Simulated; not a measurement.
**TaO3: one candidate structure**

Where does TaO3 go from the start given, TiAl3 (D0_22) type (I4/mmm, No. 139)?

Method: DFT r2SCAN, scalar-relativistic, plane waves, PAW.

1 further run of the same task is left out (set aside as unsound or not needed).

**1. The structure to begin with**

Symmetry: I4/mmm, No. 139, tetragonal system. The conventional cell has a = 3.821 Å, b = 3.821 Å, c = 8.535 Å, α = 90.00°, β = 90.00°, γ = 90.00°. Ta (site symmetry 4/mmm) has 12 O at 2.70 to 2.86 Å as nearest neighbours. Around O (site symmetry 4/mmm) lie 4 Ta at 2.70 Å. O (site symmetry -4m2) is surrounded by 8 O at 2.70 to 2.86 Å and 4 Ta at 2.86 Å.

Coordinates:

```cif
data_structure
_symmetry_space_group_name_H-M 'I4/mmm'
_symmetry_Int_Tables_number 139
_cell_length_a 3.8211
_cell_length_b 3.8211
_cell_length_c 8.5353
_cell_angle_alpha 90.000
_cell_angle_beta 90.000
_cell_angle_gamma 90.000
_cell_volume 124.62
loop_
_atom_site_label
_atom_site_type_symbol
_atom_site_symmetry_multiplicity
_atom_site_Wyckoff_symbol
_atom_site_fract_x
_atom_site_fract_y
_atom_site_fract_z
_atom_site_occupancy
Ta1 Ta 2 a 0.00000 0.00000 0.00000 1
O1 O 2 b 0.50000 0.50000 0.00000 1
O2 O 4 d 0.50000 0.00000 0.25000 1
```

**2. Probe: one point at the start**

input.yaml

```yaml
crystal:
  lattice:
    - [-1.9105251856, 1.9105251856, 4.2676666483]
    - [1.9105251856, -1.9105251856, 4.2676666483]
    - [1.9105251856, 1.9105251856, -4.2676666483]
  atoms:
    - { symbol: Ta, position: [0.0, 0.0, 0.0] }
    - { symbol: O, position: [0.5, 0.5, 0.0] }
    - { symbol: O, position: [0.25, 0.75, 0.5] }
    - { symbol: O, position: [0.75, 0.25, 0.5] }
basis:
  ecutwfc: 500
kpoints:
  mp_grid: { grid: [6, 6, 6] }
hamiltonian:
  xc: r2scan
scf:
  occupations: { method: gaussian, width: 0.1 }
  lower_state_search: "off"
output:
  forces: true
  stress: true
  eigenvalues: true
```

The run is started by

```sh
$ dft run input.yaml --threads 1 --pin off --max-ram 3072MiB --backend cpu --events-out ev --progress --plain --runs-dir out
```

What it wrote (excerpt; [...] marks lines left out):

```text
Warning: RAYON_NUM_THREADS=1 ignored (pool sized by the plan → 1); use --threads N
[...]
Pseudopotentials: kind: paw
Pseudopotential: Ta, paw, valence charge 13, recommended cutoff 500 eV (meta_gga), Ta.paw
Pseudopotential: O, paw, valence charge 6, recommended cutoff 500 eV (meta_gga), O.paw
Functional definition: r2SCAN
[...]
Crystal: 4 atoms, lattice volume = 62.310 Å³
Basis set: ecut = 500 eV, 1555 PW (Γ), exchange–correlation on 160×160×160 points (64 copies of the dense FFT grid, shifted against one another)
Bands: 20, of which v1, the nominal top of the filled ones, is band 16 counted from 1 (15 counted from 0)
Symmetry: 16 space group operations
[...]
Entropy (-TS):   -0.038235 eV (-9.559 meV/atom)
Fermi energy:    5.431096 eV
[...]
--- Forces (eV/Å), atoms counted from 1 ---
  atom   1  Ta    -0.00000000     0.00000000     0.00000000
  atom   2  O     -0.00000000     0.00000000     0.00000000
  atom   3  O      0.00000000    -0.00000000     0.00000000
  atom   4  O      0.00000000    -0.00000000     0.00000000
[...]
--- Stress (GPa, compression-positive) ---
      -49.242771       0.000000       0.000000
        0.000000     -49.242771       0.000000
        0.000000       0.000000     -54.617736
  P = ⅓ Tr σ = -51.0344 GPa (-510.344 kbar)
--- Band table (eV; the first three rows and the last of 30) ---
  k-point 0: bands = ["-67.5033", "-32.9596", "-32.9596", "-32.9056", "-12.6233", "-11.4256", "-10.9996", "2.2950", "2.7634", "2.7789", "2.7789", "3.4565", "3.4565", "5.4597", "5.5723", "5.5723", "5.6301", "6.1770", "6.6708", "7.1665"]
[...]
```


The probe gives pressure -51.0 GPa, largest force 0.00 eV/Å, gap on this mesh none (metal). Stress or forces are large, so a loose relaxation on a coarse mesh comes first.

(Continued in part 2 of 3.)

Wall-clock times with 4 atoms in the input: r2SCAN single point, 16 s; r2SCAN cell relaxation (2 runs), 5 to 10 min each. They ran on one thread of Intel Xeon Platinum 8175M (Skylake/Cascade Lake). Each time covers all that its run computed. The hosts were shared, so the times are rough. The program was a development build.
